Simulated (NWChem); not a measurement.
```
          SMILES  formula       geometry optimised at
-  -------------  -------  --------------------------
A      O=S(=O)=O      SO3               PBE0/def2-SVP
B       C(#C)CCC     C5H8               PBE0/def2-SVP
C       [SiH3]Cl   SiH3Cl               PBE0/def2-SVP
D  C=C1B(O)OC1=O  C3H3BO3  B3LYP/6-31G* (spherical d)
```

**Question.** Rank by dipole moment, lowest first, as NWChem gives it at B3LYP/def2-TZVP. Flexible species stand in one conformer each, which need not be the lowest.

**Answer.** A (0.00 D), B (0.88 D), C (1.26 D), D (3.12 D)
